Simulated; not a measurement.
Working through energies of removing a hydrogen of CH6NO2Sb, SMILES OC(O)[NH][SbH2]

With the Python package of the program (0.2.0).

Run as a notebook:

```python
import dft as az
```

```python
def energy_of(molecule, charge=0, unpaired=0):
    calc = (
        molecule.calculation()
        .basis(gaussian="def2-SVP")
        .functional("PBE0")
    )
    if charge:
        calc = calc.charge(charge)
    if unpaired:
        calc = calc.spin("collinear", total=unpaired)
    return calc.run().report["free_energy_ev"]
```

```python
def without(molecule, index):
    rest = az.Crystal.molecule()
    for i, site in enumerate(molecule.cartesian_sites):
        if i != index:
            rest = rest.atom(site.symbol, site.position_ang)
    return rest
```

```python
geometry_ang = [
    ("O", (-1.5718, -0.1019, 0.5284)),
    ("C", (-0.2671, -0.1998, 0.8536)),
    ("O", (0.1019, -1.5254, 0.6505)),
    ("N", (0.6404, 0.6939, 0.0257)),
    ("Sb", (0.279, 0.2812, -2.0364)),
    ("H", (-1.9154, 0.8337, 0.8798)),
    ("H", (-0.0828, 0.076, 1.9307)),
    ("H", (-0.3353, -2.0516, 1.3161)),
    ("H", (0.2741, 1.6887, 0.2415)),
    ("H", (1.6074, 1.3573, -2.4361)),
    ("H", (1.335, -1.1092, -1.9332)),
]
mol = az.Crystal.molecule()
for symbol, xyz in geometry_ang:
    mol = mol.atom(symbol, xyz)
```

```python
whole = energy_of(mol, 0)
hydrogen = energy_of(az.Crystal.molecule().atom("H", (0, 0, 0)), 0, 1)
print(f"E(molecule) = {whole:.5f} eV, E(H) = {hydrogen:.5f} eV")
for index in [7, 6, 8]:
    radical = energy_of(without(mol, index), 0, 1)
    print(f"H{index}: homolysis {23.060548 * (radical + hydrogen - whole):.1f} kcal/mol")
```

    E(molecule) = -13242.79778 eV, E(H) = -13.61361 eV
    H7: homolysis 111.5 kcal/mol
    H6: homolysis 97.1 kcal/mol
    H8: homolysis 99.7 kcal/mol

Caveats:
- Total energies depend on the basis set; only differences at equal settings carry meaning.
- The geometry is a force-field or estimated start, not a minimum of this method, and the basis set is short of its limit. All parts are taken at fixed geometry, without zero-point energy.
- def2 sets replace the cores of elements past krypton by effective core potentials.
- The spin-orbit lowering of heavy atoms is left out.
- Hardware and time: 45 s on 1 thread of Arm Neoverse V1, with other jobs on the host, peak memory 0.43 GiB.
